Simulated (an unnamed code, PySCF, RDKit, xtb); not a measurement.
**Isomers of C4H6FNO2, a sample narrowed down**

A sample of isomers of C4H6FNO2 is drawn. Aim: find which of them has the lowest free energy at 298.15 K, then its properties. The sample is small against all isomers, and the most stable one of this formula need not be in it.

Plan: many cheap relaxations first (GFN2-xTB), then density-functional screening, relaxation at PBE0-D3(BJ)/def2-SVP, vibrations (at GFN2-xTB) and a final energy. The numbers are computed, not measured.

**1. Candidates**

Isomers were taken from a list of plausible structures; this is a sample, not all of them. That gives 10 candidates.

| label | SMILES | spin |
| --- | --- | --- |
| c075 | CO[C@H](C#N)OCF | singlet |
| c218 | CO/C(F)=C\C(N)=O | singlet |
| c225 | COC(F)(C#N)OC | singlet |
| c385 | COCO[C@H](F)C#N | singlet |
| c399 | CNC(=O)[C@H](F)C=O | singlet |
| c523 | C/N=C/[C@H](F)C(=O)O | singlet |
| c669 | CO/C(F)=C\NC=O | singlet |
| c720 | N=C(CF)COC=O | singlet |
| c754 | CC(=N)[C@H](F)OC=O | singlet |
| c904 | CC(=O)[C@H](F)C(N)=O | singlet |

Candidates are built by distance geometry, with a force field where one applies, in up to four conformers (letters a to d).

**2. Cheap relaxation of all starts**

All 32 starts are relaxed the same way. One of them, c720a (taken from a list of plausible isomers, embedded by distance geometry and MMFF94), in full:

start.xyz

```xyz
14
c720a
C      0.667713    -1.069978    -1.077720
C      1.595339    -1.990940    -0.379732
C      0.246506     0.199138    -0.341640
C     -1.987316    -0.272878     0.117274
F      2.629057    -1.324850     0.204640
N      0.227350    -1.294289    -2.237544
O     -1.143369     0.506162    -0.651286
O     -1.672774    -1.124107     0.886180
H     -0.388467    -0.541574    -2.591475
H      1.117225    -2.504371     0.465308
H      1.974014    -2.695926    -1.053539
H      0.849446     1.033209    -0.757825
H      0.466651     0.152855     0.755105
H     -3.016814     0.070627    -0.152748
```

The run is started by

```bash
$ xtb start.xyz --gfn 2 --opt
```

What it wrote (excerpt; [...] marks lines left out):

```text
* xtb version 6.7.1
[...]
          :  # basis functions                  38          :
[...]
          :  # electrons                        46          :
[...]
          :  Hamiltonian                  GFN2-xTB          :
[...]
          :  net charge                          0          :
          :  unpaired electrons                  0          :
[...]
   *** convergence criteria satisfied after 11 iterations ***
[...]
   *** GEOMETRY OPTIMIZATION CONVERGED AFTER 25 ITERATIONS ***
[...]
   *** convergence criteria satisfied after 3 iterations ***
[...]
         ::                     SUMMARY                     ::
         :::::::::::::::::::::::::::::::::::::::::::::::::::::
         :: total energy             -27.377151177054 Eh    ::
         :: gradient norm              0.000684804719 Eh/a0 ::
         :: HOMO-LUMO gap              3.871376928227 eV    ::
         ::.................................................::
         :: SCC energy               -27.623623946214 Eh    ::
         :: -> isotropic ES            0.061122631947 Eh    ::
         :: -> anisotropic ES          0.001642180479 Eh    ::
         :: -> anisotropic XC          0.004989612874 Eh    ::
         :: -> dispersion             -0.008662497569 Eh    ::
         :: repulsion energy           0.246472769159 Eh    ::
         :: add. restraining           0.000000000000 Eh    ::
         :: total charge              -0.000000000000 e     ::
         :::::::::::::::::::::::::::::::::::::::::::::::::::::
[...]
        23        2.0000           -0.4068461             -11.0708 (HOMO)
        24                         -0.2645756              -7.1995 (LUMO)
[...]
          | TOTAL ENERGY              -27.377151177054 Eh   |
          | GRADIENT NORM               0.000684804719 Eh/α |
          | HOMO-LUMO GAP               3.871376928227 eV   |
           -------------------------------------------------
[...]
```

**3. What the search left**

32 of the 32 relaxations converged; 5 ended on a minimum already found. 27 distinct structures remain, the lowest 22 here:

| label | start | SMILES after | spin | energy (kcal/mol) |
| --- | --- | --- | --- | --- |
| c904a | drawn | CC(=O)[C@H](F)C(N)=O | singlet | 0.0 |
| c904b | drawn | CC(=O)[C@H](F)C(N)=O | singlet | 0.6 |
| c218a | drawn | CO/C(F)=C\C(N)=O | singlet | 5.2 |
| c218b | drawn | CO/C(F)=C\C(N)=O | singlet | 6.5 |
| c669a | drawn | CO/C(F)=C\NC=O | singlet | 8.5 |
| c399a | drawn | CNC(=O)[C@H](F)C=O | singlet | 8.7 |
| c399d | drawn | CNC(=O)[C@H](F)C=O | singlet | 8.7 |
| c523d | drawn | C/N=C/[C@H](F)C(=O)O | singlet | 10.2 |
| c523a | drawn | C/N=C/[C@H](F)C(=O)O | singlet | 10.4 |
| c669b | drawn | CO/C(F)=C\NC=O | singlet | 11.5 |
| c523c | drawn | C/N=C/[C@H](F)C(=O)O | singlet | 11.8 |
| c754a | drawn | CC(=N)[C@H](F)OC=O | singlet | 11.9 |
| c754c | drawn | CC(=N)[C@H](F)OC=O | singlet | 12.2 |
| c720a | drawn | N=C(CF)COC=O | singlet | 14.9 |
| c720c | drawn | N=C(CF)COC=O | singlet | 14.9 |
| c720b | drawn | N=C(CF)COC=O | singlet | 16.6 |
| c720d | drawn | N=C(CF)COC=O | singlet | 16.6 |
| c225a | drawn | COC(F)(C#N)OC | singlet | 27.1 |
| c225b | drawn | COC(F)(C#N)OC | singlet | 28.9 |
| c225d | drawn | COC(F)(C#N)OC | singlet | 30.2 |
| c385a | drawn | COCO[C@H](F)C#N | singlet | 30.8 |
| c225c | drawn | COC(F)(C#N)OC | singlet | 30.9 |

**4. Screening with a density functional**

A choice of the minima (the low ones first, few conformers of a pattern, up to a cap) and the lowest that fell apart get a single point at r2SCAN-D4/def2-SVP on the tight-binding geometry, and one at HF/STO-3G for comparison. The lowest singlets are also tried as triplets at the same geometry (label ending in t). Within 30 kcal/mol but not screened, among others: c523c, c720b, c720d. The first, c904a:

input.yaml

```yaml
crystal:
  periodic: [false, false, false]
  atoms:
    - {symbol: C, position_ang: [0.127654, -2.964590, 0.374710]}
    - {symbol: C, position_ang: [-0.311958, -1.793189, -0.445880]}
    - {symbol: C, position_ang: [-1.513166, -1.059118, 0.165321]}
    - {symbol: C, position_ang: [-0.959731, -0.180398, 1.304168]}
    - {symbol: F, position_ang: [-2.146569, -0.286859, -0.778441]}
    - {symbol: "N", position_ang: [-0.879980, 1.118906, 0.994481]}
    - {symbol: O, position_ang: [0.216228, -1.403301, -1.449748]}
    - {symbol: O, position_ang: [-0.611511, -0.668684, 2.354145]}
    - {symbol: H, position_ang: [-0.611699, -3.759952, 0.302501]}
    - {symbol: H, position_ang: [1.086565, -3.331645, 0.020093]}
    - {symbol: H, position_ang: [0.194892, -2.662797, 1.419706]}
    - {symbol: H, position_ang: [-2.248016, -1.762411, 0.568226]}
    - {symbol: H, position_ang: [-0.512379, 1.763130, 1.674580]}
    - {symbol: H, position_ang: [-1.167665, 1.460324, 0.092797]}
basis:
  gaussian:
    orbitals: def2-SVP
hamiltonian:
  xc: r2scan
  dispersion: d4
scf:
  lower_state_search: "off"
```

The run is started by

```bash
$ dft run input.yaml --threads 4 --pin off --max-ram 7830MiB --events-out events.jsonl --progress --plain --runs-dir runs
```

What it wrote (excerpt; [...] marks lines left out):

```text
Warning: RAYON_NUM_THREADS=4 ignored (pool sized by the plan → 4); use --threads N
Functional definition: r2SCAN
  name "r2SCAN"
[...]
1586 factors; their error is unknown
[...]
mean field -12531.05012924 eV, -460.5075983987 hartree, gradient 6.9e-6 eV, S^2 0.000000; 0 other end points of the search recorded, 0 dependent functions left out
reference -12531.05013805 eV, -460.5075987226 hartree; 31, 31 occupied and 111, 111 virtual orbitals, 1586 factors
Total energy: -12531.13423166 eV, -460.5106891057 hartree
Checks for a lower state left out: stability, starts, cluster_reference, orbital_swaps, neighbouring_geometries, increment
```

Run time: 1.8 s. Hardware: 4 threads of Arm Neoverse V2, shared host; peak memory 0.19 GiB.

Relative energies in kcal/mol, each column from its lowest structure that stays in one piece:

| label | SMILES | spin | GFN2-xTB | HF/STO-3G | r2SCAN-D4/def2-SVP |
| --- | --- | --- | --- | --- | --- |
| c904b | CC(=O)[C@H](F)C(N)=O | singlet | 0.6 | 15.9 | 0.0 |
| c904a | CC(=O)[C@H](F)C(N)=O | singlet | 0.0 | 16.5 | 0.6 |
| c399a | CNC(=O)[C@H](F)C=O | singlet | 8.7 | 23.0 | 14.0 |
| c399d | CNC(=O)[C@H](F)C=O | singlet | 8.7 | 23.4 | 15.7 |
| c218a | CO/C(F)=C\C(N)=O | singlet | 5.2 | 22.4 | 16.1 |
| c218b | CO/C(F)=C\C(N)=O | singlet | 6.5 | 25.2 | 17.6 |
| c754c | CC(=N)[C@H](F)OC=O | singlet | 12.2 | 17.6 | 19.1 |
| c754a | CC(=N)[C@H](F)OC=O | singlet | 11.9 | 18.1 | 19.4 |
| c523d | C/N=C/[C@H](F)C(=O)O | singlet | 10.2 | 25.8 | 23.5 |
| c523a | C/N=C/[C@H](F)C(=O)O | singlet | 10.4 | 25.9 | 23.7 |
| c720c | N=C(CF)COC=O | singlet | 14.9 | 26.6 | 27.0 |
| c720a | N=C(CF)COC=O | singlet | 14.9 | 26.4 | 27.0 |
| c669a | CO/C(F)=C\NC=O | singlet | 8.5 | 28.0 | 27.8 |
| c669b | CO/C(F)=C\NC=O | singlet | 11.5 | 31.9 | 29.5 |
| c225a | COC(F)(C#N)OC | singlet | 27.1 | 2.2 | 42.3 |
| c225b | COC(F)(C#N)OC | singlet | 28.9 | 0.0 | 43.6 |
| c904bt | CC(=O)[C@H](F)C(N)=O | triplet | – | – | 86.0 |
| c399at | CNC(=O)[C@H](F)C=O | triplet | – | – | 93.1 |

Measured from c904b, GFN2-xTB misplaces c669a by 20 kcal/mol against r2SCAN-D4/def2-SVP, so minima dropped on its energies alone could hide the lowest isomer.

**5. Refinement at PBE0-D3(BJ)/def2-SVP**

4 candidates are relaxed at PBE0-D3(BJ)/def2-SVP (chosen among the lowest in one piece, one conformer a pattern). The first, c904b:

input.yaml

```yaml
crystal:
  periodic: [false, false, false]
  atoms:
    - {symbol: C, position_ang: [-1.672294, -0.442424, 1.575946]}
    - {symbol: C, position_ang: [-1.050903, -1.396869, 0.613825]}
    - {symbol: C, position_ang: [0.363594, -1.049048, 0.174139]}
    - {symbol: C, position_ang: [0.339195, -0.679904, -1.335280]}
    - {symbol: F, position_ang: [0.881590, -0.015855, 0.902766]}
    - {symbol: "N", position_ang: [-0.045601, -1.724123, -2.094805]}
    - {symbol: O, position_ang: [-1.599034, -2.369457, 0.150133]}
    - {symbol: O, position_ang: [0.657538, 0.404601, -1.742032]}
    - {symbol: H, position_ang: [-2.691891, -0.740969, 1.801575]}
    - {symbol: H, position_ang: [-1.078483, -0.406891, 2.487982]}
    - {symbol: H, position_ang: [-1.654138, 0.558278, 1.145197]}
    - {symbol: H, position_ang: [1.027690, -1.912396, 0.306963]}
    - {symbol: H, position_ang: [-0.186045, -1.559089, -3.079387]}
    - {symbol: H, position_ang: [-0.517289, -2.510737, -1.670567]}
basis:
  gaussian:
    orbitals: def2-SVP
hamiltonian:
  xc: pbe0
  dispersion: d3bj
scf:
  lower_state_search: off
relax:
  f_tol: 0.006
```

The run is started by

```bash
$ dft run input.yaml --threads 4 --pin off --max-ram 7830MiB --events-out events.jsonl --progress --plain --runs-dir runs
```

What it wrote (excerpt; [...] marks lines left out):

```text
Warning: RAYON_NUM_THREADS=4 ignored (pool sized by the plan → 4); use --threads N
[...]
Functional definition: PBE0
  name "PBE0"
[...]
1578 factors; integrals over basis functions are off by at most 3.9e-4 eV
[...]
mean field -12524.05726580 eV, -460.2506154073 hartree, gradient 3.9e-6 eV, S^2 0.000000; 0 other end points of the search recorded, 0 dependent functions left out
[...]
Atom 10 at    -1.732503     0.555694     1.256108 Å, force     0.000387     0.000961    -0.000250 eV/Å
Atom 11 at     0.992713    -1.850674     0.357392 Å, force     0.001872     0.000486    -0.000235 eV/Å
Atom 12 at    -0.116881    -1.599706    -3.129132 Å, force     0.000455     0.000510    -0.001728 eV/Å
Atom 13 at    -0.646790    -2.445310    -1.686041 Å, force    -0.000303    -0.000414     0.000890 eV/Å
Dipole moment:    -0.312353    -0.395662     0.177376 e Å
Checks for a lower state left out: stability, starts, cluster_reference, orbital_swaps, neighbouring_geometries, increment
```

Run time: 20 s. Hardware: 4 threads of Arm Neoverse V2, shared host; peak memory 0.37 GiB.

Energy change by step (eV): 0.0000, -0.0303, -0.0374, -0.0392, -0.0412, -0.0423, -0.0424, -0.0429, -0.0429, -0.0429.

After the run. Bond lengths: C1–C2 1.495 Å, C2–C3 1.524 Å, C3–C4 1.546 Å, C3–F5 1.358 Å, C4–N6 1.352 Å, C2–O7 1.211 Å, C4–O8 1.206 Å, C1–H9 1.096 Å, C1–H10 1.101 Å, C1–H11 1.101 Å, C3–H12 1.106 Å, N6–H13 1.012 Å, N6–H14 1.017 Å. Some angles: C1–C2–C3 116.6°, C1–C2–O7 123.9°, C3–C2–O7 119.5°, C2–C3–C4 112.7°, C2–C3–F5 111.1°, C4–C3–F5 109.1°, C3–C4–N6 113.4°, C3–C4–O8 120.6°, N6–C4–O8 126.0°, C2–C1–H9 109.6°.

**6. Ranking at PBE0-D3(BJ)/def2-SVP**

| label | spin | r2SCAN-D4/def2-SVP (kcal/mol) | PBE0-D3(BJ)/def2-SVP, relaxed (kcal/mol) | time |
| --- | --- | --- | --- | --- |
| c904b | singlet | 0.0 | 0.0 | 20 s |
| c399a | singlet | 14.0 | 12.4 | 26 s |
| c218a | singlet | 16.1 | 16.4 | 13 s |
| c754c | singlet | 19.1 | 18.3 | 30 s |

c904b: Bond lengths: C1–C2 1.495 Å, C2–C3 1.524 Å, C3–C4 1.546 Å, C3–F5 1.358 Å, C4–N6 1.352 Å, C2–O7 1.211 Å, C4–O8 1.206 Å, C1–H9 1.096 Å, C1–H10 1.101 Å, C1–H11 1.101 Å, C3–H12 1.106 Å, N6–H13 1.012 Å, N6–H14 1.017 Å. Some angles: C1–C2–C3 116.6°, C1–C2–O7 123.9°, C3–C2–O7 119.5°, C2–C3–C4 112.7°, C2–C3–F5 111.1°, C4–C3–F5 109.1°, C3–C4–N6 113.4°, C3–C4–O8 120.6°, N6–C4–O8 126.0°, C2–C1–H9 109.6°.

c399a: Bond lengths: C2–C3 1.527 Å, C3–C4 1.518 Å, C3–F5 1.365 Å, C1–N6 1.439 Å, C2–N6 1.346 Å, C2–O7 1.215 Å, C4–O8 1.196 Å, C1–H9 1.098 Å, C1–H10 1.101 Å, C1–H11 1.102 Å, N6–H12 1.013 Å, C3–H13 1.106 Å, C4–H14 1.117 Å. Some angles: C2–C3–C4 109.4°, C2–C3–F5 112.7°, C4–C3–F5 110.6°, C3–C2–N6 114.4°, C3–C2–O7 119.2°, N6–C2–O7 126.4°, C3–C4–O8 123.0°, C1–N6–C2 122.5°, C2–C3–H13 106.5°, C4–C3–H13 107.9°.

c218a: Bond lengths: C2–C3 1.340 Å, C3–C4 1.481 Å, C2–F5 1.325 Å, C4–N6 1.361 Å, C1–O7 1.418 Å, C2–O7 1.330 Å, C4–O8 1.218 Å, C1–H9 1.096 Å, C1–H10 1.100 Å, C1–H11 1.100 Å, C3–H12 1.089 Å, N6–H13 1.009 Å, N6–H14 1.010 Å. Some angles: C2–C3–C4 128.3°, C3–C2–F5 121.1°, C3–C2–O7 125.8°, F5–C2–O7 113.1°, C3–C4–N6 117.3°, C3–C4–O8 120.4°, N6–C4–O8 122.4°, C1–O7–C2 119.5°, C2–C3–H12 116.8°, C4–C3–H12 114.9°.

c754c: Bond lengths: C1–C2 1.497 Å, C2–C3 1.512 Å, C3–F5 1.361 Å, C2–N6 1.268 Å, C3–O7 1.405 Å, C4–O7 1.349 Å, C4–O8 1.191 Å, C1–H9 1.101 Å, C1–H10 1.101 Å, C1–H11 1.098 Å, N6–H12 1.026 Å, C3–H13 1.098 Å, C4–H14 1.109 Å. Some angles: C1–C2–C3 115.6°, C1–C2–N6 128.2°, C3–C2–N6 116.2°, C2–C3–F5 109.9°, C2–C3–O7 107.7°, F5–C3–O7 107.9°, C3–O7–C4 117.3°, O7–C4–O8 125.7°, C2–C1–H9 109.9°, C2–C1–H10 109.8°.

**7. Are they minima? Harmonic frequencies**

The lowest few in one piece go on as finalists (c754c drops out). In this search the thermal terms come from GFN2-xTB at its own nearest minimum. The first, c904b:

start.xyz

```xyz
14
c904b
C     -1.687282    -0.476647     1.636730
C     -1.062942    -1.362967     0.607285
C      0.337918    -0.986318     0.140416
C      0.408919    -0.717648    -1.380791
F      0.798157     0.103246     0.806975
N     -0.063640    -1.739772    -2.128122
O     -1.604378    -2.339833     0.139152
O      0.898214     0.300836    -1.802637
H     -2.690525    -0.845073     1.880657
H     -1.057052    -0.440711     2.538464
H     -1.732503     0.555694     1.256108
H      0.992713    -1.850674     0.357392
H     -0.116881    -1.599706    -3.129132
H     -0.646790    -2.445310    -1.686041
```

The run is started by

```bash
$ xtb start.xyz --gfn 2 --ohess tight
```

What it wrote (excerpt; [...] marks lines left out):

```text
[...]
         ::                     SUMMARY                     ::
         :::::::::::::::::::::::::::::::::::::::::::::::::::::
         :: total energy             -27.399896398420 Eh    ::
         :: gradient norm              0.000399251518 Eh/a0 ::
         :: HOMO-LUMO gap              3.627686104682 eV    ::
         ::.................................................::
         :: SCC energy               -27.656582436805 Eh    ::
         :: -> isotropic ES            0.073245094968 Eh    ::
         :: -> anisotropic ES          0.001440667850 Eh    ::
         :: -> anisotropic XC         -0.000688143636 Eh    ::
         :: -> dispersion             -0.008731395095 Eh    ::
         :: repulsion energy           0.256686038385 Eh    ::
         :: add. restraining           0.000000000000 Eh    ::
         :: total charge               0.000000000000 e     ::
         :::::::::::::::::::::::::::::::::::::::::::::::::::::
[...]
          | TOTAL ENERGY              -27.399896398422 Eh   |
          | TOTAL ENTHALPY            -27.290084951026 Eh   |
          | TOTAL FREE ENERGY         -27.333207386842 Eh   |
          | GRADIENT NORM               0.000399452867 Eh/α |
[...]
```

**8. Zero-point energy and free-energy terms**

As xtb prints them, at 298.15 K, with its own treatment of low modes:

| label | SMILES | spin | lowest mode (cm⁻¹) | zero-point (kcal/mol) | G − E (kcal/mol) |
| --- | --- | --- | --- | --- | --- |
| c904b | CC(=O)[C@H](F)C(N)=O | singlet | 55 | 62.9 | 41.8 |
| c399a | CNC(=O)[C@H](F)C=O | singlet | 32 | 62.8 | 41.3 |
| c218a | CO/C(F)=C\C(N)=O | singlet | 40 | 62.9 | 41.6 |

**9. Last filter: a higher level**

Single points at CCSD(T)/def2-SVP + MP2/def2-TZVPP - MP2/def2-SVP on the refined geometries decide the order.

c904b, CCSD(T)/def2-SVP:

input.yaml

```yaml
crystal:
  periodic: [false, false, false]
  atoms:
    - {symbol: C, position_ang: [-1.687282, -0.476647, 1.636730]}
    - {symbol: C, position_ang: [-1.062942, -1.362967, 0.607285]}
    - {symbol: C, position_ang: [0.337918, -0.986318, 0.140416]}
    - {symbol: C, position_ang: [0.408919, -0.717648, -1.380791]}
    - {symbol: F, position_ang: [0.798157, 0.103246, 0.806975]}
    - {symbol: "N", position_ang: [-0.063640, -1.739772, -2.128122]}
    - {symbol: O, position_ang: [-1.604378, -2.339833, 0.139152]}
    - {symbol: O, position_ang: [0.898214, 0.300836, -1.802637]}
    - {symbol: H, position_ang: [-2.690525, -0.845073, 1.880657]}
    - {symbol: H, position_ang: [-1.057052, -0.440711, 2.538464]}
    - {symbol: H, position_ang: [-1.732503, 0.555694, 1.256108]}
    - {symbol: H, position_ang: [0.992713, -1.850674, 0.357392]}
    - {symbol: H, position_ang: [-0.116881, -1.599706, -3.129132]}
    - {symbol: H, position_ang: [-0.646790, -2.445310, -1.686041]}
basis:
  gaussian:
    orbitals: def2-SVP
correlation:
  method: ccsd_t
  frozen_orbitals: {H: 0, "N": 1, F: 1, O: 1, C: 1}
```

The run is started by

```bash
$ dft run input.yaml --threads 4 --pin off --max-ram 7830MiB --events-out events.jsonl --progress --plain --runs-dir runs
```

What it wrote (excerpt; [...] marks lines left out):

```text
Warning: RAYON_NUM_THREADS=4 ignored (pool sized by the plan → 4); use --threads N
Functional definition: HF
  name "HF"
[...]
1427 factors; integrals over basis functions are off by at most 1.2e-3 eV
[...]
mean field -12469.27188627 eV, -458.2372898443 hartree, gradient 3.9e-6 eV, S^2 0.000000; 0 other end points of the search recorded, 0 dependent functions left out
8 core orbitals not correlated: weight in the atoms' cores, before any rotation towards them, 1.000 or more for the frozen orbitals, at most 0.000 for the correlated occupied ones
reference -12469.27188627 eV, -458.2372898443 hartree; 23, 23 occupied and 111, 111 virtual orbitals, 1427 factors
second order -33.75312634 eV of doubles, -0.00000000 eV of singles
cycle   1  -33.84627863 eV  change   -9.3e-2 eV  update   1.5e-1
[...]
cycle   9  -34.95763810 eV  change    3.1e-5 eV  update   5.6e-5
perturbative correction -1.09443045 eV, -0.0402195772 hartree
Total energy: -12505.32395481 eV, -459.5621789264 hartree
```

Run time: 35 s. Hardware: 4 threads of Arm Neoverse V2, shared host; peak memory 1.3 GiB.

**10. c904b at MP2/def2-TZVPP**

input.yaml

```yaml
crystal:
  periodic: [false, false, false]
  atoms:
    - symbol: C
      position_ang: [-1.687282, -0.476647, 1.636730]
    - symbol: C
      position_ang: [-1.062942, -1.362967, 0.607285]
    - symbol: C
      position_ang: [0.337918, -0.986318, 0.140416]
    - symbol: C
      position_ang: [0.408919, -0.717648, -1.380791]
    - symbol: F
      position_ang: [0.798157, 0.103246, 0.806975]
    - symbol: N
      position_ang: [-0.063640, -1.739772, -2.128122]
    - symbol: O
      position_ang: [-1.604378, -2.339833, 0.139152]
    - symbol: O
      position_ang: [0.898214, 0.300836, -1.802637]
    - symbol: H
      position_ang: [-2.690525, -0.845073, 1.880657]
    - symbol: H
      position_ang: [-1.057052, -0.440711, 2.538464]
    - symbol: H
      position_ang: [-1.732503, 0.555694, 1.256108]
    - symbol: H
      position_ang: [0.992713, -1.850674, 0.357392]
    - symbol: H
      position_ang: [-0.116881, -1.599706, -3.129132]
    - symbol: H
      position_ang: [-0.646790, -2.445310, -1.686041]
basis:
  gaussian:
    orbitals: def2-TZVPP
correlation:
  method: mp2
  frozen_orbitals: {H: 0, "N": 1, F: 1, O: 1, C: 1}
```

The run is started by

```bash
$ dft run input.yaml --threads 4 --pin off --max-ram 7830MiB --events-out events.jsonl --progress --plain --runs-dir runs
```

What it wrote (excerpt; [...] marks lines left out):

```text
Warning: RAYON_NUM_THREADS=4 ignored (pool sized by the plan → 4); use --threads N
Functional definition: HF
  name "HF"
[...]
2060 factors; integrals over basis functions are off by at most 1.2e-3 eV
[...]
mean field -12484.09183628 eV, -458.7819129618 hartree, gradient 2.3e-6 eV, S^2 0.000000; 0 other end points of the search recorded, 0 dependent functions left out
8 core orbitals not correlated: weight in the atoms' cores, before any rotation towards them, 1.000 or more for the frozen orbitals, at most 0.000 for the correlated occupied ones
reference -12484.09183628 eV, -458.7819129618 hartree; 23, 23 occupied and 301, 301 virtual orbitals, 2060 factors
second order -42.39811607 eV of doubles, -0.00000000 eV of singles
Total energy: -12526.48995234 eV, -460.3400149887 hartree
```

It took 8.1 s on 4 threads of Arm Neoverse V2, shared host; peak memory 1.2 GiB.

[end of part 1 of 2]
